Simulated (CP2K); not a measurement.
# PM6 run of SnNH4Cl (SMILES [NH2][SnH2][Cl])

What is the vertical ionisation energy of SnNH4Cl at PM6? 

Program for the calculation: CP2K 2026.2.

3 further runs of the same task are left out: 2 that didn't finish, 1 set aside as unsound or not needed.

### 1 The system as given

SnNH4Cl: 7 atoms, total charge 0, spin state singlet. SMILES: `[NH2][SnH2][Cl]`. The coordinates come from a PBE0-D4/def2-TZVP relaxation. This is one conformer, not always the lowest.

Bond lengths: N1–Sn2 2.002 Å, Sn2–Cl3 2.335 Å, N1–H4 1.009 Å, N1–H5 1.009 Å, Sn2–H6 1.700 Å, Sn2–H7 1.700 Å. Angles: N1–Sn2–Cl3 106.6°, N1–Sn2–H6 110.9°, N1–Sn2–H7 110.9°, Cl3–Sn2–H6 105.3°, Cl3–Sn2–H7 105.3°, Sn2–N1–H4 116.4°, Sn2–N1–H5 116.4°, H6–Sn2–H7 117.0°, H4–N1–H5 109.9°.

### 2 The energy at PM6

molecule.xyz reads:

```xyz
7

N     -0.972800    -0.020100    -0.835200
Sn     0.562300     0.041400     0.449100
Cl     0.846400    -2.133500     1.251000
H     -1.803500     0.485500    -0.566500
H     -0.756400     0.165200    -1.803000
H      0.172800     0.976800     1.814600
H      2.012400     0.416800    -0.355700
```

job.inp reads:

```
&GLOBAL
 PROJECT job
 RUN_TYPE ENERGY
 PRINT_LEVEL MEDIUM
&END

&FORCE_EVAL
 METHOD Quickstep
 &DFT
  &QS
   METHOD PM6
   EPS_DEFAULT 1.0E-10
   &SE
    &COULOMB
     CUTOFF [angstrom] 50
     RC_RANGE [angstrom] 0
    &END
    &EXCHANGE
     CUTOFF [angstrom] 50
     RC_RANGE [angstrom] 0
    &END
   &END
  &END
  &POISSON
   PERIODIC NONE
   POISSON_SOLVER ANALYTIC
  &END
  &SCF
   SCF_GUESS ATOMIC
   EPS_SCF 1.0E-06
   MAX_SCF 30
   &OT
    MINIMIZER DIIS
    PRECONDITIONER FULL_ALL
   &END
   &OUTER_SCF
    EPS_SCF 1.0E-06
    MAX_SCF 10
   &END
  &END
  &PRINT
   &MOMENTS
    PERIODIC F
    REFERENCE COM
    MAX_MOMENT 1
   &END
   &MO_CUBES
    NLUMO 1
    NHOMO -1
    WRITE_CUBE F
   &END
   &HIRSHFELD OFF
   &END
  &END
 &END
 &SUBSYS
  &CELL
   ABC 15.8 15.1 15.6
   PERIODIC NONE
  &END
  &TOPOLOGY
   COORD_FILE_NAME molecule.xyz
   COORD_FILE_FORMAT XYZ
   &CENTER_COORDINATES
   &END
  &END
 &END
&END
```

Started as:

```sh
$ OMP_NUM_THREADS=1 cp2k.psmp job.inp > job.out
```

The log of the run:

```text
CP2K| version string:                                       CP2K version 2026.2
[...]
 GLOBAL| Method name                                                        CP2K
[...]
 GLOBAL| Run type                                                         ENERGY
[...]
                             - Atoms:                                          7
[...]
                             - Spherical basis functions:                     21
[...]
 Number of electrons:                                                         20
[...]
     1 OT DIIS     0.15E+00    0.0     0.34401261       -17.8262637684 -1.78E+01
[...]
     5 OT DIIS     0.15E+00    0.0     0.00000039       -20.6649036058 -2.15E-10
  *** SCF run converged in     5 steps ***
  Core-core repulsion energy [eV]:                            792.42128415995444
  Core Hamiltonian energy [eV]:                              -899.82218661891989
  Two-electron integral energy [eV]:                         -909.83944383315384
  Electronic energy [eV]:                                   -1354.74190853549680
  Total energy [eV]:                                         -562.32062437554237
  Atomic reference energy [eV]:                               562.51364827142697
  Heat of formation [kcal/mol]:                                 4.45123713641765
[...]
 SE_DIPOLE| Moment [Debye]         -0.37853281      -5.26415471       1.03989359
 SE_DIPOLE| Derivative [a.u.]       0.00000000       0.00000000       0.00000000
 *** WARNING in qs_scf_post_se.F:140 :: Printing of MO cube files not ***
 *** implemented for Semi-Empirical method.                           ***
 ENERGY| Total FORCE_EVAL ( QS ) energy [hartree]            -20.664903605777372
[...]
```

Run time: 0.42 s. Hardware: 1 thread of Arm Neoverse V2, shared host.

### 3 The doublet cation at the same level

molecule.xyz is that of step 2.

qs.inp reads:

```
&GLOBAL
   PROJECT qs
   RUN_TYPE ENERGY
   PRINT_LEVEL MEDIUM
&END GLOBAL

&FORCE_EVAL
   METHOD Quickstep
   &DFT
      CHARGE 1
      MULTIPLICITY 2
      LSD T
      ! Quickstep
      &QS
         METHOD PM6
         EPS_DEFAULT 1.0E-10
         &SE
            &COULOMB
               CUTOFF [angstrom] 50
               RC_RANGE [angstrom] 0
            &END COULOMB
            &EXCHANGE
               CUTOFF [angstrom] 50
               RC_RANGE [angstrom] 0
            &END EXCHANGE
         &END SE
      &END QS
      ! cluster boundary conditions
      &POISSON
         PERIODIC NONE
         POISSON_SOLVER ANALYTIC
      &END POISSON
      &SCF
         SCF_GUESS ATOMIC
         EPS_SCF 1.0E-06
         MAX_SCF 30
         &OT ON
            MINIMIZER DIIS
            PRECONDITIONER FULL_ALL
         &END OT
         &OUTER_SCF
            EPS_SCF 1.0E-06
            MAX_SCF 10
         &END OUTER_SCF
      &END SCF
      ! extra output
      &PRINT
         &MOMENTS
            PERIODIC F
            REFERENCE COM
            MAX_MOMENT 1
         &END MOMENTS
         &MO_CUBES
            NLUMO 1
            NHOMO -1
            WRITE_CUBE F
         &END MO_CUBES
         &HIRSHFELD OFF
         &END HIRSHFELD
      &END PRINT
   &END DFT
   ! structure
   &SUBSYS
      &CELL
         ABC [angstrom] 15.8 15.1 15.6
         PERIODIC NONE
      &END CELL
      &TOPOLOGY
         COORD_FILE_NAME molecule.xyz
         COORD_FILE_FORMAT XYZ
         &CENTER_COORDINATES
         &END CENTER_COORDINATES
      &END TOPOLOGY
   &END SUBSYS
&END FORCE_EVAL
```

Started as:

```sh
$ OMP_NUM_THREADS=1 cp2k.psmp -i qs.inp -o qs.out
```

The log of the run:

```text
CP2K| version string:                                       CP2K version 2026.2
[...]
 GLOBAL| Method name                                                        CP2K
[...]
 GLOBAL| Run type                                                         ENERGY
[...]
                             - Atoms:                                          7
[...]
                             - Spherical basis functions:                     21
[...]
 Number of electrons:                                                         10
[...]
     1 OT DIIS     0.15E+00    0.0     0.16985484       -17.4268902369 -1.74E+01
[...]
    27 OT DIIS     0.15E+00    0.0     0.00000083       -20.3350533517 -1.67E-10
  *** SCF run converged in    27 steps ***
  Core-core repulsion energy [eV]:                            792.42128415995444
  Core Hamiltonian energy [eV]:                              -856.35173750890192
  Two-electron integral energy [eV]:                         -978.82897829407830
  Electronic energy [eV]:                                   -1345.76622665594095
  Total energy [eV]:                                         -553.34494249598663
  Atomic reference energy [eV]:                               562.51364827142697
  Heat of formation [kcal/mol]:                               211.43539484313928
[...]
 SE_DIPOLE| Moment [Debye]          4.43948875      -5.50910010       5.18366268
 SE_DIPOLE| Derivative [a.u.]       0.00000000       0.00000000       0.00000000
 *** WARNING in qs_scf_post_se.F:140 :: Printing of MO cube files not ***
 *** implemented for Semi-Empirical method.                           ***
 ENERGY| Total FORCE_EVAL ( QS ) energy [hartree]            -20.335053351675239
[...]
```

It took 0.87 s on 1 thread of Arm Neoverse V2, shared host.

### 4 Results

At PM6:

| quantity | value |
| --- | --- |
| singlet SnNH4Cl: total energy | -20.66490 Eh |
| singlet SnNH4Cl: dipole moment | 5.38 D |
| singlet SnNH4Cl: heat of formation | 4.5 kcal/mol |
| doublet cation: total energy | -20.33505 Eh |
| doublet cation: heat of formation | 211.4 kcal/mol |
| vertical ionisation energy (to the doublet cation) | 8.976 eV |

The vertical ionisation energy comes to 8.98 eV (866 kJ/mol).
